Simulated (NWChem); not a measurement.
# GaNH3 (SMILES [NH2][GaH]): levels of theory compared

We compute a comparison of 6 runs (UPBE0/pcseg-1, UPBE0/pcseg-2, UCCSD/LANL2DZ, UCCSD/SBKJC-VDZ, UCCSD/DGauss-DZVP, UCCSD/jorge-DZP) of GaNH3. 

The results are computed with NWChem 7.3.0.

### 1 Starting point

GaNH3 has 5 atoms, charge 0, and is taken as a doublet. SMILES: `[NH2][GaH]`. Geometry: relaxed at PBE0-D4/def2-TZVP. This is one conformer, not always the lowest.

Bond lengths: N1–Ga2 1.825 Å, N1–H3 1.008 Å, N1–H4 1.006 Å, Ga2–H5 1.594 Å. Angles: N1–Ga2–H5 116.9°, Ga2–N1–H3 123.8°, Ga2–N1–H4 124.3°, H3–N1–H4 111.9°.

### 2 Energy and one-electron properties at UPBE0/pcseg-1 (run 1)

test.nw

```
start test
memory 2200 mb

geometry noautosym nocenter noautoz
  N     -0.211900    -0.684000     0.064700
  Ga     0.815500     0.782900     0.417000
  H     -0.946800    -0.701300    -0.625100
  H     -0.115200    -1.569300     0.532000
  H      0.508200     2.097900    -0.430100
end

basis spherical bse
  * library pcseg-1
end

dft
  xc pbe0
  mult 2
  grid fine
  convergence energy 1e-08
  maxiter 100
  mulliken
  noprint "final vectors analysis"
end

property
  dipole
  quadrupole
  mulliken
end

task dft property
```

Run with:

```bash
nwchem test.nw > test.out
```

Log:

```text
[...]
          Wavefunction type:  spin polarized.
          No. of atoms     :     5
          No. of electrons :    41
[...]
          Charge           :     0
          Spin multiplicity:     2
[...]
          AO basis - number of functions:    56
[...]
              XC Information
              --------------
                         PBE0 Method XC Functional
                     Hartree-Fock (Exact) Exchange  0.250
          PerdewBurkeErnzerhof Exchange Functional  0.750
            Perdew 1991 LDA Correlation Functional  1.000 local
           PerdewBurkeErnz. Correlation Functional  1.000 non-local
[...]
 d= 0,ls=0.0,diis     1  -1980.7724312335 -2.08D+03  1.21D-02  1.01D-01     1.1
[...]
 d= 0,ls=0.0,diis    11  -1980.8286077179 -3.52D-09  2.48D-07  5.66D-11     8.2
[...]
         Total DFT energy =    -1980.828607717924
      One electron energy =    -2950.434141556585
           Coulomb energy =      956.933190771145
    Exchange-Corr. energy =      -82.747590718909
 Nuclear repulsion energy =       95.419933786425
[...]
      Total Density - Mulliken Population Analysis
     ---------------------------------------------
    Atom       Charge   Shell Charges
 -----------   ------   -------------------------------------------------------
    1 N    7     7.65   1.99  0.80  0.69  2.47  1.68  0.01
    2 Ga  31    30.66   2.00  2.00  2.00  0.90  0.41  6.00  5.98  0.77  0.51  9.99  0.10
    3 H    1     0.81   0.72  0.06  0.04
    4 H    1     0.81   0.72  0.05  0.04
    5 H    1     1.07   0.71  0.35  0.01
[...]
      <S2> =      0.7532 (Exact =     0.7500)
[...]
   Dipole moment        1.1098303793 Debye(s)
             DMX       -0.5201250431 DMXEFC        0.0000000000
             DMY       -0.9771588087 DMYEFC        0.0000000000
             DMZ       -0.0797124385 DMZEFC        0.0000000000
   -EFC- dipole         0.0000000000 DEBYE(S)
   Total dipole         1.1098303793 DEBYE(S)
[...]
```

Run time: 8.7 s. Hardware: 1 thread of AMD EPYC 9R45 (Zen 5), shared host; peak memory 0.11 GiB.

Atomic charges (e):

| atom | Mulliken | Löwdin |
| --- | --- | --- |
| N1 | -0.651 | -0.300 |
| Ga2 | +0.339 | +0.110 |
| H3 | +0.187 | +0.130 |
| H4 | +0.193 | +0.130 |
| H5 | -0.069 | -0.070 |

### 3 Energy and one-electron properties at UPBE0/pcseg-2 (run 2)

gah3n.nw

```
start gah3n
title "GaH3N PBE0"
memory 2200 mb
charge 0
geometry units angstrom noautosym nocenter noautoz
  N     -0.211900    -0.684000     0.064700
  Ga     0.815500     0.782900     0.417000
  H     -0.946800    -0.701300    -0.625100
  H     -0.115200    -1.569300     0.532000
  H      0.508200     2.097900    -0.430100
end
basis spherical bse
  * library pcseg-2
end
dft
  xc pbe0
  mult 2
  grid fine
  convergence energy 1e-08
  maxiter 100
  mulliken
  noprint "final vectors analysis"
end
property
  dipole
  quadrupole
  mulliken
end
task dft property
```

Run with:

```bash
nwchem gah3n.nw > gah3n.out
```

Log:

```text
[...]
          Wavefunction type:  spin polarized.
          No. of atoms     :     5
          No. of electrons :    41
[...]
          Charge           :     0
          Spin multiplicity:     2
[...]
          AO basis - number of functions:   115
[...]
              XC Information
              --------------
                         PBE0 Method XC Functional
                     Hartree-Fock (Exact) Exchange  0.250
          PerdewBurkeErnzerhof Exchange Functional  0.750
            Perdew 1991 LDA Correlation Functional  1.000 local
           PerdewBurkeErnz. Correlation Functional  1.000 non-local
[...]
 d= 0,ls=0.0,diis     1  -1981.0631475494 -2.08D+03  5.11D-03  1.53D-01     4.0
[...]
 d= 0,ls=0.0,diis    11  -1981.1237486714 -5.96D-09  2.09D-07  1.07D-09    34.7
[...]
         Total DFT energy =    -1981.123748671384
      One electron energy =    -2951.859238843590
           Coulomb energy =      958.134713826760
    Exchange-Corr. energy =      -82.819157440979
 Nuclear repulsion energy =       95.419933786425
[...]
      Total Density - Mulliken Population Analysis
     ---------------------------------------------
    Atom       Charge   Shell Charges
 -----------   ------   -------------------------------------------------------
    1 N    7     7.53   2.00  0.56  0.69  0.15  1.62  1.76  0.75  0.00  0.01  0.00
    2 Ga  31    30.68   2.00  2.00  1.16  0.81  0.68  0.67  6.00  5.88  0.36  0.85  0.18  9.64  0.41  0.04  0.02
    3 H    1     0.84   0.42  0.32  0.02  0.01  0.06  0.00
    4 H    1     0.85   0.43  0.33  0.02  0.01  0.06  0.00
    5 H    1     1.10   0.36  0.57  0.15  0.00  0.01  0.00
[...]
      <S2> =      0.7536 (Exact =     0.7500)
[...]
   Dipole moment        0.9122582190 Debye(s)
             DMX       -0.3957852704 DMXEFC        0.0000000000
             DMY       -0.8214625046 DMYEFC        0.0000000000
             DMZ       -0.0277205952 DMZEFC        0.0000000000
   -EFC- dipole         0.0000000000 DEBYE(S)
   Total dipole         0.9122582190 DEBYE(S)
[...]
```

It took 35 s on 1 thread of AMD EPYC 9R45 (Zen 5), shared host; peak memory 0.13 GiB.

Atomic charges (e):

| atom | Mulliken | Löwdin |
| --- | --- | --- |
| N1 | -0.527 | -0.050 |
| Ga2 | +0.316 | +0.270 |
| H3 | +0.156 | -0.030 |
| H4 | +0.153 | -0.030 |
| H5 | -0.099 | -0.160 |

Runs 3 to 5 aren't shown in full; the table further down has their settings and results.

### 4 A single-point energy at UCCSD/jorge-DZP (run 6)

sp.xyz

```xyz
5

N     -0.211900    -0.684000     0.064700
Ga     0.815500     0.782900     0.417000
H     -0.946800    -0.701300    -0.625100
H     -0.115200    -1.569300     0.532000
H      0.508200     2.097900    -0.430100
```

sp.nw

```
start sp
memory stack 880 mb heap 220 mb global 1100 mb

geometry noautosym nocenter noautoz
  load format xyz sp.xyz
end

basis spherical bse
  N library jorge-DZP
  Ga library jorge-DZP
  H library jorge-DZP
end

scf
  doublet
  uhf
  thresh 1e-08
  maxiter 80
  noprint "final vectors analysis"
end

tce
  scf
  ccsd
  freeze core 10
  maxiter 60
end

task tce energy
```

Run with:

```bash
nwchem sp.nw > sp.out
```

Log:

```text
[...]
  functions       =    73
[...]
  wavefunction    = UHF
[...]
         Total SCF energy =  -1979.364684079783
      One electron energy =  -2951.545910779248
      Two electron energy =    876.761292913040
 Nuclear repulsion energy =     95.419933786425
                       Sz =      0.5000
                 Sz(Sz+1) =      0.7500
                      S^2 =      0.7556
[...]
         Wavefunction type : Unrestricted Hartree-Fock
          No. of electrons :    41
[...]
         Spin multiplicity : doublet
[...]
 CCSD total energy / hartree       =     -1979.867173954193959
[...]
```

It took 31 s on 1 thread of AMD EPYC 9R45 (Zen 5), shared host; peak memory 0.71 GiB.

### 5 The series

| run | level | task | integration grid | energy (Eh) | ⟨S²⟩ | wall time |
| --- | --- | --- | --- | --- | --- | --- |
| 1 | UPBE0/pcseg-1 | properties | fine | -1980.828608 | 0.753 | 8.7 s |
| 2 | UPBE0/pcseg-2 | properties | fine | -1981.123749 | 0.754 | 35 s |
| 3 | UCCSD/LANL2DZ (core potential) | energy | – | -58.298444 | 0.755 | 1.3 s |
| 4 | UCCSD/SBKJC-VDZ (core potential) | energy | – | -268.891985 | 0.757 | 7.8 s |
| 5 | UCCSD/DGauss-DZVP | energy | – | -1979.167435 | 0.757 | 14 s |
| 6 | UCCSD/jorge-DZP | energy | – | -1979.867174 | 0.756 | 31 s |

### 6 What came out

| quantity | value |
| --- | --- |
| run 6: total energy | -1979.86717 Eh |
| run 6: correlation energy (10 core orbitals frozen) | -502.5 mEh |
| run 6: ⟨S²⟩ of the reference determinant | 0.756 |

Some runs of one species differ in core potentials or relativity; totals across that change don't compare. All runs together took 98 s, the longest 35 s.
